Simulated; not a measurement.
# Ta2W3: one candidate of a structure search, part 2 of 3

Aim: relax a trial structure of Ta2W3 and see where it ends.

DFT PBE, scalar-relativistic, plane waves, PAW. Earlier steps stand in the parts before.

### 4 Relaxation on the finer mesh

The end of the coarse run is made exact in the group found at a tolerance of 0.06 Å and reduced to its primitive cell.

Input file input.yaml:

```yaml
crystal:
  lattice:
    - [1.5233433525, 0.8795026946, 10.8009718549]
    - [-1.5233433525, 0.8795026946, 10.8009718549]
    - [0.0, -1.7590053893, 10.8009718549]
  atoms:
    - { symbol: Ta, position: [0.0997266532, 0.0997266532, 0.0997266532] }
    - { symbol: Ta, position: [0.9002733468, 0.9002733468, 0.9002733468] }
    - { symbol: W, position: [0.5, 0.5, 0.5] }
    - { symbol: W, position: [0.3019901188, 0.3019901188, 0.3019901188] }
    - { symbol: W, position: [0.6980098812, 0.6980098812, 0.6980098812] }
basis:
  ecutwfc: 420
kpoints:
  mp_grid: { grid: [12, 12, 12] }
hamiltonian:
  xc: pbe
scf:
  occupations: { method: gaussian, width: 0.1 }
output:
  forces: true
  stress: true
  eigenvalues: true
  write_density: true
  write_potential: true
  elf: true
  volumetric_format: npy
relax:
  adjacent_minimum: "off"
  f_tol: 0.01
  max_steps: 80
  cell: { stress_tol: 0.05 }
```

On the command line:

```
$ dft run input.yaml --threads 1 --pin off --max-ram 2560MiB --backend cpu --events-out ev --progress --plain --runs-dir out
```

Output:

```text
Warning: RAYON_NUM_THREADS=1 ignored (pool sized by the plan → 1); use --threads N
basis.fft_grid_basis auto: the FFT boxes are laid along the combinations [[1, -1, 0], [0, 1, 0], [0, -1, 1]] of the cell's own vectors, 3.047, 10.943 and 3.047 Å long. The dense box has 24×75×24 points. Along the cell's own vectors, as sized, it would have 75×75×75, 9.77 times as many. Of the 12 symmetry operations that the crystal satisfies within crystal.symmetry.tolerance (time reversal apart; of a slab, those that keep its plane) the dense box along the cell's own vectors carries 12, and the one as laid loses 8 of those. basis.fft_grid_basis: typed keeps the cell's own vectors: state it where this run's energies or levels are differenced outside the engine with another run's, or held beside a run that keeps those vectors. Those combinations have planes normal to reciprocal vector 3, as the cell's own vectors have. Each planar average written beside output.write_density, output.write_potential has a row for each plane of the box: 24. The volumetric files lie along those combinations, not along the cell's own vectors: a cube or XSF file states them, and fields.json those of NumPy files.
[... 9 set-up lines as earlier in the session ...]
Crystal: 5 atoms, lattice volume = 86.826 Å³
Basis set: ecut = 420 eV, 1699 PW (Γ), FFT grids on a1−a2, a2, −a2+a3, exchange–correlation on 48×150×48 points (8 copies of the dense FFT grid, shifted against one another)
Bands: 41, of which v1, the nominal top of the filled ones, is band 34 counted from 1 (33 counted from 0)
[... 2 set-up lines as earlier in the session ...]
k-points: 189 of 1728
[... 8 set-up lines as earlier in the session ...]
SCF iter   1: F=—  HF=-51017.345502 eV  |F-HF|=—  |Δ(HF+E_count)|=         —  Δρ=9.89e-3  dr2=7.83e-1  ethr=1.77e-3  ⟨swp⟩=4.2  Hψ=29271  notcnv=0
preconditioner: auto → Kerker (q_TF=auto, 2.619 Å⁻¹)  [metal: Δε(μ)=0.013 eV  Ē_g=4.422 eV  σ=0.100 eV  W_gap=0.07  n_scr=32 (ndim 8)  ℏωp=21.1 eV  f_vac=0.000  D(μ)=4.09/eV (n_scr^D=46)]
SCF iter   2: F=—  HF=-51017.322649 eV  |F-HF|=—  |Δ(HF+E_count)|=   2.29e-2  Δρ=5.22e-3  dr2=2.45e-1  ethr=1.15e-3  ⟨swp⟩=1.0  Hψ=9261  notcnv=0
SCF iter   3: F=—  HF=-51017.312468 eV  |F-HF|=—  |Δ(HF+E_count)|=   1.02e-2  Δρ=6.44e-4  dr2=1.08e-3  ethr=3.60e-4  ⟨swp⟩=1.3  Hψ=7524  notcnv=0
SCF iter   4: F=—  HF=-51017.312252 eV  |F-HF|=—  |Δ(HF+E_count)|=   2.16e-4  Δρ=1.52e-4  dr2=1.09e-4  ethr=1.59e-6  ⟨swp⟩=2.0  Hψ=9769  notcnv=0
SCF iter   5: F=—  HF=-51017.312240 eV  |F-HF|=—  |Δ(HF+E_count)|=   1.24e-5  Δρ=4.47e-5  dr2=7.27e-6  ethr=1.60e-7  ⟨swp⟩=2.0  Hψ=8860  notcnv=0
SCF iter   6: F=—  HF=-51017.312214 eV  |F-HF|=—  |Δ(HF+E_count)|=   2.55e-5  Δρ=7.86e-6  dr2=1.02e-7  ethr=1.47e-10  ⟨swp⟩=13.1  Hψ=56016  notcnv=0
SCF iter   7: F=-51017.312214 eV  HF=-51017.312214 eV  |F-HF|=6.18e-10  |Δ(HF+E_count)|=   1.09e-8  Δρ=1.06e-6  dr2=1.29e-9  ethr=1.47e-10  ⟨swp⟩=7.9  Hψ=41994  notcnv=0
SCF 1 converged in 7 iterations: F = -51017.312214 eV  dr2 = 1.29e-9
relax step   1: F+E_penalty+E_count = -51017.31221445 eV  Δ(F+E_penalty+E_count) = +0.000e0 eV  max|allowed force component| = 3.399e-1 eV/Å  Δτ_max = 0.0000 Å  P = +0.487 GPa  Ω = 86.826 Å³  (7 SCF iters, dr2 threshold 1.00e-7 eV, accepted)
Crystal: 5 atoms, lattice volume = 87.466 Å³
Basis set: ecut = 420 eV, 1703 PW (Γ), FFT grids on a1−a2, a2, −a2+a3, exchange–correlation on 48×150×48 points (8 copies of the dense FFT grid, shifted against one another)
[... 2 set-up lines as earlier in the session ...]
iter 1 solved again at ethr=1.03e-5 eV; its pass at ethr=3.10e-3 eV (dr2=7.03e-3 eV) is discarded
SCF iter   1: F=—  HF=-51017.308244 eV  |F-HF|=—  |Δ(HF+E_count)|=         —  Δρ=3.52e-3  dr2=7.51e-3  ethr=1.03e-5  ⟨swp⟩=1.3  Hψ=36645  notcnv=0
preconditioner: auto → Kerker (q_TF=auto, 2.616 Å⁻¹)  [metal: Δε(μ)=0.006 eV  Ē_g=4.392 eV  σ=0.100 eV  W_gap=0.03  n_scr=32 (ndim 8)  ℏωp=21.0 eV  f_vac=0.000  D(μ)=3.88/eV (n_scr^D=44)]
SCF iter   2: F=—  HF=-51017.307311 eV  |F-HF|=—  |Δ(HF+E_count)|=   9.33e-4  Δρ=2.06e-3  dr2=2.85e-3  ethr=1.03e-5  ⟨swp⟩=1.0  Hψ=7749  notcnv=0
SCF iter   3: F=—  HF=-51017.306785 eV  |F-HF|=—  |Δ(HF+E_count)|=   5.26e-4  Δρ=1.90e-4  dr2=5.61e-5  ethr=4.19e-6  ⟨swp⟩=2.8  Hψ=12909  notcnv=0
SCF iter   4: F=—  HF=-51017.306769 eV  |F-HF|=—  |Δ(HF+E_count)|=   1.54e-5  Δρ=3.90e-5  dr2=1.60e-6  ethr=8.25e-8  ⟨swp⟩=2.0  Hψ=10340  notcnv=0
iter 5 did not close the SCF: its close was put off for the readings that it lacked (scf_convergence_deferred on its scf_iter line)
SCF iter   5: F=-51017.306769 eV  HF=-51017.306769 eV  |F-HF|=7.27e-8  |Δ(HF+E_count)|=   9.14e-8  Δρ=7.58e-6  dr2=1.07e-7  ethr=2.35e-9  ⟨swp⟩=1.2  Hψ=7882  notcnv=0
SCF iter   6: F=-51017.306769 eV  HF=-51017.306769 eV  |F-HF|=2.73e-9  |Δ(HF+E_count)|=   1.52e-8  Δρ=1.51e-6  dr2=3.78e-9  ethr=1.58e-10  ⟨swp⟩=7.8  Hψ=48730  notcnv=0
SCF 2 converged in 6 iterations: F = -51017.306769 eV  dr2 = 3.78e-9
relax step   2: F+E_penalty+E_count = -51017.30676909 eV  Δ(F+E_penalty+E_count) = +5.445e-3 eV  max|allowed force component| = 3.629e-1 eV/Å  Δτ_max = 0.0325 Å  P = -1.467 GPa  Ω = 87.466 Å³  energy of the carried Pulay correction = -2.492e-4 eV  (6 SCF iters, dr2 threshold 5.00e-7 eV, rejected (line search))
Crystal: 5 atoms, lattice volume = 86.778 Å³
iter 1 solved again at ethr=1.05e-5 eV; its pass at ethr=3.10e-3 eV (dr2=7.12e-3 eV) is discarded
SCF iter   1: F=—  HF=-51017.318297 eV  |F-HF|=—  |Δ(HF+E_count)|=         —  Δρ=2.22e-3  dr2=6.90e-3  ethr=1.05e-5  ⟨swp⟩=1.7  Hψ=37050  notcnv=0
preconditioner: auto → Kerker (q_TF=auto, 2.620 Å⁻¹)  [metal: Δε(μ)=0.003 eV  Ē_g=4.421 eV  σ=0.100 eV  W_gap=0.02  n_scr=32 (ndim 8)  ℏωp=21.1 eV  f_vac=0.000  D(μ)=3.97/eV (n_scr^D=44)]
SCF iter   2: F=—  HF=-51017.317669 eV  |F-HF|=—  |Δ(HF+E_count)|=   6.28e-4  Δρ=1.23e-3  dr2=1.81e-3  ethr=1.02e-5  ⟨swp⟩=1.1  Hψ=7789  notcnv=0
SCF iter   3: F=—  HF=-51017.317442 eV  |F-HF|=—  |Δ(HF+E_count)|=   2.28e-4  Δρ=1.64e-4  dr2=3.40e-5  ethr=2.67e-6  ⟨swp⟩=1.8  Hψ=8745  notcnv=0
SCF iter   4: F=—  HF=-51017.317417 eV  |F-HF|=—  |Δ(HF+E_count)|=   2.43e-5  Δρ=2.58e-5  dr2=1.01e-6  ethr=5.01e-8  ⟨swp⟩=2.0  Hψ=9991  notcnv=0
SCF iter   5: F=—  HF=-51017.317416 eV  |F-HF|=—  |Δ(HF+E_count)|=   1.29e-6  Δρ=5.34e-6  dr2=3.25e-8  ethr=1.49e-9  ⟨swp⟩=2.0  Hψ=10384  notcnv=0
SCF iter   6: F=—  HF=-51017.317416 eV  |F-HF|=—  |Δ(HF+E_count)|=   2.85e-9  Δρ=1.04e-6  dr2=2.44e-9  ethr=4.78e-11  ⟨swp⟩=2.5  Hψ=12444  notcnv=0
SCF iter   7: F=—  HF=-51017.317416 eV  |F-HF|=—  |Δ(HF+E_count)|=  3.49e-10  Δρ=2.07e-7  dr2=6.25e-11  ethr=3.59e-12  ⟨swp⟩=2.4  Hψ=12262  notcnv=0
SCF iter   8: F=-51017.317416 eV  HF=-51017.317416 eV  |F-HF|=2.18e-11  |Δ(HF+E_count)|=    0.00e0  Δρ=3.97e-8  dr2=1.04e-12  ethr=1.00e-12  ⟨swp⟩=6.4  Hψ=32799  notcnv=0
SCF 3 converged in 8 iterations: F = -51017.317416 eV  dr2 = 1.04e-12
relax step   3: F+E_penalty+E_count = -51017.31741608 eV  Δ(F+E_penalty+E_count) = -5.202e-3 eV  max|allowed force component| = 8.353e-3 eV/Å  Δτ_max = 0.0159 Å  P = +0.415 GPa  Ω = 86.778 Å³  energy of the carried Pulay correction = +1.856e-5 eV  (8 SCF iters, accepted)
Crystal: 5 atoms, lattice volume = 87.087 Å³
iter 1 solved again at ethr=1.02e-5 eV; its pass at ethr=3.10e-3 eV (dr2=6.95e-3 eV) is discarded
SCF iter   1: F=—  HF=-51017.317619 eV  |F-HF|=—  |Δ(HF+E_count)|=         —  Δρ=7.85e-4  dr2=7.00e-3  ethr=1.02e-5  ⟨swp⟩=1.0  Hψ=28821  notcnv=0
preconditioner: auto → Kerker (q_TF=auto, 2.618 Å⁻¹)  [metal: Δε(μ)=0.003 eV  Ē_g=4.407 eV  σ=0.100 eV  W_gap=0.02  n_scr=32 (ndim 8)  ℏωp=21.1 eV  f_vac=0.000  D(μ)=4.03/eV (n_scr^D=44)]
SCF iter   2: F=—  HF=-51017.317406 eV  |F-HF|=—  |Δ(HF+E_count)|=   2.13e-4  Δρ=4.06e-4  dr2=2.18e-3  ethr=1.02e-5  ⟨swp⟩=1.0  Hψ=7749  notcnv=0
SCF iter   3: F=—  HF=-51017.317314 eV  |F-HF|=—  |Δ(HF+E_count)|=   9.22e-5  Δρ=4.79e-5  dr2=1.09e-5  ethr=3.21e-6  ⟨swp⟩=1.1  Hψ=7782  notcnv=0
SCF iter   4: F=—  HF=-51017.317295 eV  |F-HF|=—  |Δ(HF+E_count)|=   1.86e-5  Δρ=1.36e-5  dr2=2.82e-7  ethr=1.61e-8  ⟨swp⟩=2.1  Hψ=10145  notcnv=0
iter 5 did not close the SCF: its close was put off for the readings that it lacked (scf_convergence_deferred on its scf_iter line)
SCF iter   5: F=-51017.317295 eV  HF=-51017.317295 eV  |F-HF|=2.72e-8  |Δ(HF+E_count)|=   5.03e-8  Δρ=3.77e-6  dr2=3.52e-8  ethr=4.15e-10  ⟨swp⟩=2.1  Hψ=10155  notcnv=0
SCF iter   6: F=-51017.317295 eV  HF=-51017.317295 eV  |F-HF|=1.60e-10  |Δ(HF+E_count)|=   5.11e-9  Δρ=7.39e-7  dr2=4.66e-10  ethr=5.18e-11  ⟨swp⟩=6.9  Hψ=46214  notcnv=0
SCF 4 converged in 6 iterations: F = -51017.317295 eV  dr2 = 4.66e-10
relax step   4: F+E_penalty+E_count = -51017.31729508 eV  Δ(F+E_penalty+E_count) = +1.210e-4 eV  max|allowed force component| = 6.208e-3 eV/Å  Δτ_max = 0.0010 Å  P = -0.409 GPa  Ω = 87.087 Å³  energy of the carried Pulay correction = -1.020e-4 eV  (6 SCF iters, dr2 threshold 4.46e-7 eV, rejected (line search))
Crystal: 5 atoms, lattice volume = 86.933 Å³
iter 1 solved again at ethr=4.28e-6 eV; its pass at ethr=3.10e-3 eV (dr2=2.91e-3 eV) is discarded
SCF iter   1: F=—  HF=-51017.317692 eV  |F-HF|=—  |Δ(HF+E_count)|=         —  Δρ=4.68e-4  dr2=2.92e-3  ethr=4.28e-6  ⟨swp⟩=1.0  Hψ=28848  notcnv=0
preconditioner: auto → Kerker (q_TF=auto, 2.619 Å⁻¹)  [metal: Δε(μ)=0.007 eV  Ē_g=4.413 eV  σ=0.100 eV  W_gap=0.04  n_scr=32 (ndim 8)  ℏωp=21.1 eV  f_vac=0.000  D(μ)=3.98/eV (n_scr^D=44)]
SCF iter   2: F=—  HF=-51017.317617 eV  |F-HF|=—  |Δ(HF+E_count)|=   7.42e-5  Δρ=2.47e-4  dr2=9.23e-4  ethr=4.28e-6  ⟨swp⟩=1.0  Hψ=7749  notcnv=0
SCF iter   3: F=—  HF=-51017.317581 eV  |F-HF|=—  |Δ(HF+E_count)|=   3.65e-5  Δρ=2.98e-5  dr2=3.63e-6  ethr=1.36e-6  ⟨swp⟩=1.1  Hψ=7768  notcnv=0
SCF iter   4: F=—  HF=-51017.317560 eV  |F-HF|=—  |Δ(HF+E_count)|=   2.05e-5  Δρ=8.02e-6  dr2=9.60e-8  ethr=5.33e-9  ⟨swp⟩=2.1  Hψ=10267  notcnv=0
SCF iter   5: F=—  HF=-51017.317560 eV  |F-HF|=—  |Δ(HF+E_count)|=   1.95e-8  Δρ=2.19e-6  dr2=1.18e-8  ethr=1.41e-10  ⟨swp⟩=2.0  Hψ=10171  notcnv=0
SCF iter   6: F=—  HF=-51017.317560 eV  |F-HF|=—  |Δ(HF+E_count)|=   1.69e-9  Δρ=4.26e-7  dr2=1.55e-10  ethr=1.73e-11  ⟨swp⟩=2.2  Hψ=9914  notcnv=0
SCF iter   7: F=-51017.317560 eV  HF=-51017.317560 eV  |F-HF|=1.46e-11  |Δ(HF+E_count)|=  1.46e-11  Δρ=7.50e-8  dr2=1.17e-11  ethr=1.00e-12  ⟨swp⟩=6.5  Hψ=35512  notcnv=0
SCF 5 converged in 7 iterations: F = -51017.317560 eV  dr2 = 1.17e-11
relax step   5: F+E_penalty+E_count = -51017.31756032 eV  Δ(F+E_penalty+E_count) = -1.442e-4 eV  max|allowed force component| = 2.988e-3 eV/Å  Δτ_max = 0.0006 Å  P = -0.001 GPa  Ω = 86.933 Å³  energy of the carried Pulay correction = -4.173e-5 eV  (7 SCF iters, accepted)
[... 1 set-up line as earlier in the session ...]
iter 1 solved again at ethr=3.64e-9 eV; its pass at ethr=3.10e-3 eV (dr2=2.48e-6 eV) is discarded
SCF iter   1: F=—  HF=-51017.317626 eV  |F-HF|=—  |Δ(HF+E_count)|=         —  Δρ=1.10e-5  dr2=4.25e-9  ethr=3.64e-9  ⟨swp⟩=4.1  Hψ=54216  notcnv=0
preconditioner: auto → Kerker (q_TF=auto, 2.619 Å⁻¹)  [metal: Δε(μ)=0.001 eV  Ē_g=4.413 eV  σ=0.100 eV  W_gap=0.01  n_scr=32 (ndim 8)  ℏωp=21.1 eV  f_vac=0.000  D(μ)=4.00/eV (n_scr^D=44)]
SCF iter   2: F=—  HF=-51017.317607 eV  |F-HF|=—  |Δ(HF+E_count)|=   1.94e-5  Δρ=5.64e-6  dr2=1.16e-9  ethr=6.24e-12  ⟨swp⟩=2.2  Hψ=14184  notcnv=0
iter 3 did not close the SCF: its close was put off for the readings that it lacked (scf_convergence_deferred on its scf_iter line)
SCF iter   3: F=-51017.317607 eV  HF=-51017.317607 eV  |F-HF|=1.46e-11  |Δ(HF+E_count)|=   4.31e-8  Δρ=2.13e-7  dr2=1.02e-11  ethr=1.70e-12  ⟨swp⟩=2.6  Hψ=14311  notcnv=0
iter 4 did not close the SCF: its close was put off for the readings that it lacked (scf_convergence_deferred on its scf_iter line)
SCF iter   4: F=-51017.317607 eV  HF=-51017.317607 eV  |F-HF|=7.28e-12  |Δ(HF+E_count)|=  2.18e-11  Δρ=7.55e-8  dr2=1.50e-12  ethr=1.00e-12  ⟨swp⟩=1.0  Hψ=7749  notcnv=0
iter 5 did not close the SCF: its close was put off for the readings that it lacked (scf_convergence_deferred on its scf_iter line)
SCF iter   5: F=-51017.317607 eV  HF=-51017.317607 eV  |F-HF|=7.28e-12  |Δ(HF+E_count)|=  7.28e-12  Δρ=8.00e-9  dr2=4.27e-14  ethr=1.00e-12  ⟨swp⟩=1.0  Hψ=7749  notcnv=0
iter 6 did not close the SCF: its close was put off for the readings that it lacked (scf_convergence_deferred on its scf_iter line)
SCF iter   6: F=-51017.317607 eV  HF=-51017.317607 eV  |F-HF|=0.00e0  |Δ(HF+E_count)|=  1.46e-11  Δρ=1.33e-9  dr2=1.67e-15  ethr=1.00e-12  ⟨swp⟩=1.0  Hψ=7749  notcnv=0
SCF iter   7: F=-51017.317607 eV  HF=-51017.317607 eV  |F-HF|=7.28e-12  |Δ(HF+E_count)|=  2.91e-11  Δρ=2.49e-10  dr2=5.42e-17  ethr=1.00e-12  ⟨swp⟩=2.7  Hψ=19286  notcnv=0
SCF 6 converged in 7 iterations: F = -51017.317607 eV  dr2 = 5.42e-17
relax step   6: F+E_penalty+E_count = -51017.31760659 eV  Δ(F+E_penalty+E_count) = -4.626e-5 eV  max|allowed force component| = 2.984e-3 eV/Å  Δτ_max = 0.0000 Å  P = -0.001 GPa  Ω = 86.933 Å³  stress off target by 1.87e-2 GPa  SCF on the basis re-selected at this cell (its energy is not comparable with the rows above)  (7 SCF iters)
basis re-selected at this cell: Δ(F+E_penalty+E_count) = -4.626e-5 eV, ΔP = +0.000 GPa vs the last step (what re-selecting the basis moved, of the pressure what is left beyond the Pulay correction that the steps carried, after the strain that the cell walked since its last selection, with what the two solves' SCF thresholds leave and, on support functions, any second-order correction that the steps lacked; it is no measure of the basis error at this ecutwfc). This SCF's stress stands 1.87e-2 GPa from its target on what of the cell is left free (relax.cell.stress_tol is 5.00e-2 GPa) and its largest allowed force component is 2.98e-3 eV/Å (relax.f_tol is 1.00e-2 eV/Å): within both
SCF converged after 7 iterations
Free energy (F): -51017.317607 eV
Harris-Foulkes:  -51017.317607 eV  (|F-HF|=7.28e-12)
Internal energy: -51017.297607 eV  (E = F + TS)
E sigma→0 (E₀):  -51017.307607 eV
Entropy (-TS):   -0.020000 eV (-4.000 meV/atom)
Fermi energy:    19.791373 eV
--- Per-component energies (eV) ---
  E_band       = -518.854535
  E_kinetic    = 2077.872882
  E_local      = -3121.173617  (includes V_loc(G=0)·N_el)
  E_nonlocal   = 33.285939
  E_hartree    = 1106.883598
  E_xc         = -1235.613087
  E_vxc        = -1121.727965  (∫ρ·V_xc dr)
  E_paw        = -42480.868985  (= ΣΔE_a)
  E_vpaw       = -600.879085  (= ΣTr[D̂ρ^β])
  E_aug_tail   = 0.000115  (compensation charges beyond the density's cutoff)
  E_ewald      = -7397.684453
  E_smearing   = -0.020000  (= −TS)
  E_closure    = -0.000000  (closes the sum)
  Σ components = -51017.317607   (vs F -51017.317607, Δ=0.00e0)
--- Forces (eV/Å), atoms counted from 1 ---
  atom   1  Ta    -0.00000000     0.00000000    -0.00298398
  atom   2  Ta     0.00000000    -0.00000000     0.00298398
  atom   3  W     -0.00000000     0.00000000    -0.00000000
  atom   4  W     -0.00000000    -0.00000000     0.00042627
  atom   5  W      0.00000000     0.00000000    -0.00042627
  max |Σ_I F_I| component: 1.73e-18 eV/Å
--- Stress (GPa, compression-positive) ---
        0.007160       0.000000       0.000000
        0.000000       0.007160       0.000000
        0.000000       0.000000      -0.018716
  P = ⅓ Tr σ = -0.0015 GPa (-0.015 kbar)
--- Band table (eV; the first three rows and the last of 189) ---
  k-point 0: bands = ["-53.7417", "-53.6403", "-53.5367", "-47.4910", "-47.4900", "-18.3507", "-17.8573", "-17.8278", "-17.8278", "-17.6448", "-17.6448", "-17.5880", "-17.5880", "-17.5849", "-14.0669", "-13.9723", "-13.7248", "-13.7248", "-13.7203", "-13.7203", "11.2942", "13.0582", "13.2765", "14.8363", "15.0389", "18.5453", "18.5453", "18.7945", "18.7945", "19.2416", "19.2416", "19.6466", "19.6662", "19.6662", "19.7652", "20.3543", "20.3543", "20.9944", "21.1045", "21.5575", "21.5851"]
  k-point 1: bands = ["-53.7382", "-53.6398", "-53.5347", "-47.4880", "-47.4871", "-18.3414", "-17.8843", "-17.8434", "-17.8396", "-17.6724", "-17.6483", "-17.6215", "-17.5958", "-17.5731", "-14.0580", "-13.9730", "-13.7664", "-13.7645", "-13.7350", "-13.7304", "11.5293", "13.2224", "13.4983", "15.0380", "15.2454", "18.3890", "18.5119", "18.6350", "18.7943", "18.9700", "19.1222", "19.1577", "19.4206", "19.7537", "20.2969", "20.4875", "20.4881", "20.7348", "20.9412", "21.2781", "21.2911"]
  k-point 2: bands = ["-53.7284", "-53.6389", "-53.5292", "-47.4798", "-47.4790", "-18.3192", "-17.9961", "-17.8708", "-17.8291", "-17.7432", "-17.7109", "-17.6588", "-17.6171", "-17.5607", "-14.0351", "-13.9758", "-13.8853", "-13.8752", "-13.7631", "-13.7577", "12.1993", "13.6819", "14.0594", "15.5340", "15.8196", "17.8132", "17.9279", "18.2714", "18.5623", "18.5840", "18.8493", "19.4580", "19.6925", "19.7395", "19.8792", "19.9963", "20.2386", "20.8226", "21.0608", "21.4378", "21.5872"]
  k-point 188: bands = ["-53.7417", "-53.6403", "-53.5367", "-47.4910", "-47.4900", "-18.3525", "-17.8499", "-17.8278", "-17.8278", "-17.6448", "-17.6448", "-17.5909", "-17.5880", "-17.5880", "-14.0576", "-13.9813", "-13.7246", "-13.7246", "-13.7204", "-13.7204", "11.7153", "11.9147", "14.4456", "14.6241", "14.9310", "18.7048", "18.7048", "18.7186", "18.7186", "19.1887", "19.2205", "19.2205", "19.5439", "19.5439", "19.8728", "20.1314", "20.1314", "20.8467", "20.9439", "22.1576", "22.4162"]
--- Relaxed structure (5 steps of the walk, 3 accepted, 1 SCFs on fresh bases) ---
  F+E_penalty+E_count = -51017.31760659 eV   max|allowed force component| = 2.984e-3 eV/Å   (the final SCF, on the basis selected at the relaxed cell)
  cell:  # Å, volume = 86.9327 Å³
    - [1.5250025462697805, 0.8804606305870707, 10.79074347095311]
    - [-1.5250025462697805, 0.8804606305870707, 10.79074347095311]
    - [-3.350145979493271e-33, -1.760921261224096, 10.790743470949034]
  atoms:
    - { symbol: Ta, position: [0.09976685789119813, 0.09976685789119813, 0.09976685789119813] }
    - { symbol: Ta, position: [0.9002331421088019, 0.9002331421088019, 0.9002331421088021] }
    - { symbol: W, position: [0.4999999999999999, 0.4999999999999999, 0.5] }
    - { symbol: W, position: [0.3015182360574675, 0.3015182360574675, 0.3015182360574676] }
    - { symbol: W, position: [0.6984817639425324, 0.6984817639425324, 0.6984817639425324] }
```

Run time: 5.6 min. Hardware: 1 thread of Intel Xeon at 2.70GHz, shared host; peak memory 0.76 GiB.

Relaxation path:

| step | energy from step 1 (eV/cell) | largest force component (eV/Å) | pressure (GPa) | volume (Å³) |
| --- | --- | --- | --- | --- |
| 1 | 0.0000 | 0.3399 | 0.49 | 86.83 |
| 2 | 0.0054 | 0.3629 | -1.47 | 87.47 |
| 3 | -0.0052 | 0.0084 | 0.42 | 86.78 |
| 4 | -0.0051 | 0.0062 | -0.41 | 87.09 |
| 5 | -0.0053 | 0.0030 | 0.00 | 86.93 |
| 6 | -0.0054 | 0.0030 | 0.00 | 86.93 |

Step 1 is the start. Step 6 repeats the geometry before it on a plane-wave basis chosen anew for that cell, so its energy need not be comparable with the rows above. Steps 2, 4 were tried and not accepted.

Lengths and angles in the start's conventional setting:

|  | before | after | change |
| --- | --- | --- | --- |
| a (Å) | 3.047 | 3.050 | +0.1 % |
| b (Å) | 3.047 | 3.050 | +0.1 % |
| c (Å) | 32.403 | 32.372 | -0.1 % |
| volume (Å³/atom) | 17.37 | 17.39 | +0.1 % |
| shortest distance (Å) | 2.687 | 2.710 | +0.9 % |
| space group (0.01 Å) | R-3m | R-3m | same |

The run keeps the 12 symmetry operations of the start, so it could not have lowered the symmetry.

The maps below are laid out on this run's own conventional cell (a, b, c = 3.050, 3.050, 32.372 Å).

Density in a lattice plane of the grid's cell (edges 3.05 and 32.37 Å, at 0.000 of the third edge), which holds Ta and W.

Ten even steps from ' ' (0.18 e/Å³) to '@' (4.48 e/Å³):
```
            
##%%..  ..%%
            
            
            
%%@@..  ..@@
            
            
            
##@@..  ..@@
            
            
            
%%@@..  ..@@
            
            
            
##%%..  ..%%
            
            
```
Columns run along the first of these edges and rows up along the second, over one cell in 6 and 20 even steps from the bottom left corner. Atoms in the plane (fractional): Ta at (1.00, 0.10), Ta at (0.00, 0.90), W at (0.00, 0.50), W at (0.00, 0.30), W at (0.00, 0.70).

ELF in the same plane.

Ten even steps from '0' (0.00) to '9' (0.67):
```
763236
093439
763236
665556
972227
093539
763236
665556
863236
093539
863236
665556
763236
093539
972227
665556
763236
093439
763236
555655
```
Columns run along the first of these edges and rows up along the second, over one cell in 6 and 20 even steps from the bottom left corner. Atoms in the plane (fractional): Ta at (1.00, 0.10), Ta at (0.00, 0.90), W at (0.00, 0.50), W at (0.00, 0.30), W at (0.00, 0.70).

Both are smooth fields of the valence electrons: close to the nuclei they are not physical.

Maxima of ELF outside the ion cores: 0.63 between the atoms, 1.7 Å from W.

(Part 2 of 3 ends here.)
